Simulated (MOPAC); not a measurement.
**Si8H8 (SMILES [SiH]12[SiH]3[SiH]4[SiH]1[SiH]1[SiH]2[SiH]3[SiH]41) at PM3**

Aim: the vertical ionisation energy of Si8H8 at PM3, from 2 runs. 

The results are computed with MOPAC 23.2.5.

10 further runs of the same task are left out: 10 set aside as unsound or not needed.

## 1. The structure to begin with

Si8H8 has 16 atoms, charge 0, and is taken as a singlet. SMILES: `[SiH]12[SiH]3[SiH]4[SiH]1[SiH]1[SiH]2[SiH]3[SiH]41`. The shape was relaxed beforehand at PM3.

Some bond lengths: Si1–Si2 2.374 Å, Si2–Si3 2.374 Å, Si1–Si4 2.374 Å, Si3–Si4 2.375 Å, Si4–Si5 2.374 Å, Si1–Si6 2.374 Å, Si5–Si6 2.375 Å, Si2–Si7 2.374 Å, Si6–Si7 2.374 Å, Si3–Si8 2.374 Å, Si5–Si8 2.374 Å, Si7–Si8 2.374 Å, Si1–H9 1.485 Å, Si2–H10 1.485 Å, Si3–H11 1.485 Å, Si4–H12 1.485 Å. Some angles: Si1–Si2–Si3 90.0°, Si1–Si2–Si7 90.0°, Si3–Si2–Si7 90.0°, Si2–Si1–Si4 90.0°, Si2–Si1–Si6 90.0°, Si4–Si1–Si6 90.0°, Si2–Si3–Si4 90.0°, Si2–Si3–Si8 90.0°, Si4–Si3–Si8 90.0°, Si1–Si4–Si3 90.0°.

## 2. Vibrational wavenumbers at PM3

Input file mol.mop:

```
PM3 THERMO(298,398,100) FORCE AUX(PRECISION=9) THREADS=1
H8Si8 charge 0

Si     1.883652 +1     0.731861 +1    -0.370878 +1
Si     1.139885 +1    -0.147087 +1     1.705742 +1
Si     0.130537 +1    -1.972667 +1     0.571587 +1
Si     0.874168 +1    -1.093648 +1    -1.505091 +1
Si    -1.142362 +1     0.144310 +1    -1.703187 +1
Si    -0.132881 +1     1.969826 +1    -0.568817 +1
Si    -0.876820 +1     1.090582 +1     1.507602 +1
Si    -1.886119 +1    -0.734958 +1     0.373287 +1
H      3.244849 +1     1.261603 +1    -0.639761 +1
H      1.964094 +1    -0.252351 +1     2.936777 +1
H      0.225675 +1    -3.396490 +1     0.983266 +1
H      1.506139 +1    -1.882615 +1    -2.593146 +1
H     -1.966396 +1     0.249573 +1    -2.934281 +1
H     -0.228025 +1     3.393552 +1    -0.980757 +1
H     -1.509227 +1     1.879473 +1     2.595502 +1
H     -3.247431 +1    -1.264472 +1     0.641925 +1
```

Started as:

```sh
$ mopac mol.mop
```

mol.out:

```text
MOPAC v23.2.5
PM3 CALCULATION RESULTS
[...]
           Empirical Formula: H8 Si8  =    16 atoms
      MOLECULAR POINT GROUP   :   Oh
[...]
 DIPOLE           X         Y         Z       TOTAL
 POINT-CHG.     0.001    -0.001     0.001     0.001
 HYBRID        -0.000     0.000    -0.000     0.001
 SUM            0.000    -0.000     0.000     0.000
          GRADIENT NORM =   0.04809
[...]
          ZERO POINT ENERGY      41.287 KCAL/MOL
[...]
 FREQUENCY            93.42         Si 6 -- Si 7          +7.1% (156.1%)      0.0%
[...]
 FREQUENCY           124.24         Si 1 -- Si 4          +9.7% (181.2%)      0.0%
[...]
 FREQUENCY          1873.89         Si 4 -- H 12         +12.4% ( 35.4%)    100.0%
[...]
 FREQUENCY          1874.19         Si 1 -- H  9         +12.4% ( 35.4%)    100.0%
[...]
 FREQUENCY          1874.83         Si 4 -- H 12         +32.5% ( 57.2%)    100.0%
[...]
 FREQUENCY          1874.97         Si 7 -- H 15         +36.2% ( 60.4%)    100.0%
[...]
   TEMP. (K)   PARTITION FUNCTION   H.O.F.    ENTHALPY  HEAT CAPACITY ENTROPY
                                   KCAL/MOL   CAL/MOLE    CAL/K/MOL  CAL/K/MOL
 298.00  VIB.     0.3676D+04                  7045.5278    48.5842    39.9570
         ROT.     0.5901D+05                   888.2803     2.9808    24.8111
         INT.     0.2169D+09                  7933.8081    51.5650    64.7681
         TRA.     0.3433D+28                  1480.4672     4.9680    42.2339
         TOT.                       18.056    9414.2752    56.5331   107.0020
 298.00  VIB.     0.3676D+04                  7045.5278    48.5842    39.9570
         ROT.     0.5901D+05                   888.2803     2.9808    24.8111
[...]
           FORCE CONSTANT IN CARTESIAN COORDINATES (Millidynes/A)
    ATOM   CHEMICAL       X               Y               Z
   NUMBER   SYMBOL  FORCE CONSTANT  FORCE CONSTANT  FORCE CONSTANT
      1      Si        2.258190        2.258406        2.258116
      2      Si        2.258285        2.258280        2.258147
      3      Si        2.258158        2.258195        2.258359
      4      Si        2.258316        2.258068        2.258327
      5      Si        2.258285        2.258280        2.258147
      6      Si        2.258158        2.258195        2.258359
      7      Si        2.258316        2.258068        2.258327
      8      Si        2.258190        2.258406        2.258116
      9       H        0.772727        0.772948        0.772652
     10       H        0.772824        0.772819        0.772684
[...]
 * JOB ENDED NORMALLY *
[...]
```

Wall time 0.06 s (1 thread of Intel Xeon 6975P-C (Granite Rapids), shared host).

## 3. The doublet cation: a single-point energy at PM3

Edit mol.mop of step 2 so:

```diff
@@ -1,3 +1,3 @@
-PM3 THERMO(298,398,100) FORCE AUX(PRECISION=9) THREADS=1
-H8Si8 charge 0
+PM3 DOUBLET 1SCF DISP CHARGE=1 AUX(PRECISION=6) THREADS=1
+
```

Started as:

```sh
$ mopac mol.mop
```

mol.out, cut to the lines that bear on the results:

```text
MOPAC v23.2.5
PM3 CALCULATION RESULTS
[...]
           Empirical Formula: H8 Si8  =    16 atoms
      MOLECULAR POINT GROUP   :   Oh
[...]
     SCF FIELD WAS ACHIEVED
[...]
                              SUM =        218.62332 KCAL/MOL = FINAL HEAT OF FORMATION
          TOTAL ENERGY            =       -693.08861 EV
          ELECTRONIC ENERGY       =      -3247.88404 EV
          CORE-CORE REPULSION     =       2554.79543 EV
          COSMO AREA              =        229.43 SQUARE ANGSTROMS
          COSMO VOLUME            =        290.33 CUBIC ANGSTROMS
          IONIZATION POTENTIAL    =         12.147654 EV
          ALPHA SOMO LUMO (EV)    =        -12.234 -6.356
          BETA  SOMO LUMO (EV)    =        -12.148 -8.546
          NO. OF ALPHA ELECTRONS  =         20
          NO. OF BETA  ELECTRONS  =         19
          MOLECULAR WEIGHT        =        232.7472         POINT GROUP:  Oh
[...]
                             CARTESIAN COORDINATES
   1   Si        1.883652000     0.731861000    -0.370878000
[...]
              NET ATOMIC CHARGES AND DIPOLE CONTRIBUTIONS
  ATOM NO.   TYPE          CHARGE      No. of ELECS.   s-Pop       p-Pop
    1         Si           0.131455        3.8685     1.12835     2.74019
    2         Si           0.232087        3.7679     1.16317     2.60475
    3         Si           0.232255        3.7677     1.16302     2.60472
    4         Si           0.232650        3.7674     1.16347     2.60388
    5         Si           0.232522        3.7675     1.16394     2.60354
    6         Si           0.233127        3.7669     1.16453     2.60234
    7         Si           0.233040        3.7670     1.16420     2.60276
    8         Si           0.131453        3.8685     1.12834     2.74021
    9          H          -0.071236        1.0712     1.07124
   10          H          -0.085737        1.0857     1.08574
   11          H          -0.085688        1.0857     1.08569
   12          H          -0.085911        1.0859     1.08591
[...]
 DIPOLE           X         Y         Z       TOTAL
 POINT-CHG.     0.002    -0.005     0.002     0.006
 HYBRID        -0.014     0.032    -0.009     0.036
 SUM           -0.012     0.027    -0.007     0.031
[...]
                    (S**2)  =    0.840222
[...]
 * JOB ENDED NORMALLY *
[...]
```

It took 0.04 s on 1 thread of Intel Xeon 6975P-C (Granite Rapids), shared host.

## 4. What came out

At PM3:

| quantity | value |
| --- | --- |
| run 2, PM3: heat of formation | 18.1 kcal/mol |
| doublet cation: total energy | -25.47054 Eh |
| doublet cation: HOMO energy (over α and β) | -12.15 eV |
| doublet cation: LUMO energy (over α and β) | -8.55 eV |
| doublet cation: heat of formation | 218.6 kcal/mol |
| doublet cation: ⟨S²⟩ | 0.840 |
| vertical ionisation energy (to the doublet cation) | 8.697 eV |

What this shows: Removing an electron at fixed nuclei costs 8.70 eV (839 kJ/mol).
